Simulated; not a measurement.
## C2H6N2Si, SMILES CN=C1N[SiH2]1: a geometry optimisation, step by step

Computed with the DFT code, driven from Python.

Interactive session:
```pycon
>>> import itertools
>>> import dft as az
>>> from ase import Atoms
>>> from ase.data import atomic_numbers, covalent_radii
>>> import numpy as np
>>> atoms = Atoms(['C', 'N', 'C', 'N', 'Si', 'H', 'H', 'H', 'H', 'H', 'H'], positions=[
...     (-1.806, -0.4665, 0.6297),
...     (-0.7519, -0.9944, -0.1449),
...     (0.1945, -0.2236, -0.3292),
...     (0.8563, 0.9745, -0.0836),
...     (1.8265, -0.0821, -1.0316),
...     (-2.0056, -0.9874, 1.5312),
...     (-1.6786, 0.6282, 0.9072),
...     (-2.7334, -0.4625, 0.0175),
...     (1.0957, 1.0771, 0.9222),
...     (3.0364, -0.185, -0.1361),
...     (2.0314, 0.6647, -2.2619),
... ])
>>> molecule = az.Crystal.molecule_from_ase(atoms)
>>> setup = molecule.calculation()
>>> setup = setup.basis(gaussian='cc-pVDZ')
>>> setup = setup.functional('pbe0')
>>> symbols = [site.symbol for site in molecule.cartesian_sites]
>>> start = np.array([site.position_ang for site in molecule.cartesian_sites], dtype=float)
>>> def progress(event):
...     if event['event'] == 'relax_step':
...         row = event['data']
...         print(f'step {row["step"]:3d}  E = {row["lagrangian_ev"]:.6f} eV  largest force component {row["allowed_force_max_ev_ang"]:.4f} eV/A')
...
>>> data = setup.relax(force_tolerance=0.02).session().plan().execute(on_event=progress).report
step   1  E = -13017.379319 eV  largest force component 3.1577 eV/A
step   2  E = -13018.062585 eV  largest force component 1.4283 eV/A
step   3  E = -13018.289267 eV  largest force component 0.5176 eV/A
step   4  E = -13018.322059 eV  largest force component 0.4114 eV/A
step   5  E = -13018.355578 eV  largest force component 0.5121 eV/A
step   6  E = -13018.368219 eV  largest force component 0.2901 eV/A
step   7  E = -13018.359638 eV  largest force component 1.1487 eV/A
step   8  E = -13018.376147 eV  largest force component 0.1250 eV/A
step   9  E = -13018.378002 eV  largest force component 0.0799 eV/A
step  10  E = -13018.378392 eV  largest force component 0.0780 eV/A
step  11  E = -13018.378869 eV  largest force component 0.0556 eV/A
step  12  E = -13018.378965 eV  largest force component 0.0268 eV/A
step  13  E = -13018.379004 eV  largest force component 0.0098 eV/A
>>> end = np.array(data['positions_ang'])
>>> for key in ('converged', 'free_energy_ev', 'reference_energy_ev', 'n_frozen', 'n_occupied', 'n_virtual'):
...     print(f'{key:22s} {data[key]}')
...
converged              True
free_energy_ev         -13018.379032989233
reference_energy_ev    -13018.379032989233
n_frozen               0
n_occupied             [23, 23]
n_virtual              [81, 81]
>>> # pairs closer than 1.2 times the sum of covalent radii, before or after
>>> radius = [covalent_radii[atomic_numbers[s]] for s in symbols]
>>> span = lambda where, i, j: np.linalg.norm(where[i] - where[j])
>>> bonded = [(i, j) for i, j in itertools.combinations(range(len(symbols)), 2) if min(span(start, i, j), span(end, i, j)) < 1.2 * (radius[i] + radius[j])]
>>> print('pair        before    after (A)')
pair        before    after (A)
>>> for i, j in bonded:
...     print(f'{symbols[i]}{i}-{symbols[j]}{j}'.ljust(10), f'{span(start, i, j):8.4f} {span(end, i, j):8.4f}')
...
C0-N1        1.4106   1.4505
C0-H5        1.0601   1.1042
C0-H6        1.1365   1.1075
C0-H7        1.1112   1.1016
N1-C2        1.2344   1.2627
C2-N3        1.3906   1.3902
C2-Si4       1.7824   1.8496
N3-Si4       1.7194   1.7641
N3-H8        1.0390   1.0163
Si4-H9       1.5088   1.4945
Si4-H10      1.4537   1.4933
```

Notes:
- Total energies depend on the basis set; only differences at equal settings carry meaning.
- The end point is the stationary point reached from this start; no frequency run checks that it is a minimum, and the basis set is modest.
- Finished in 84 s on 1 thread of Arm Neoverse V1, with other jobs on the host, peak memory 0.3 GiB.

(Lines on the test bed's own set-up are left out of the output.)
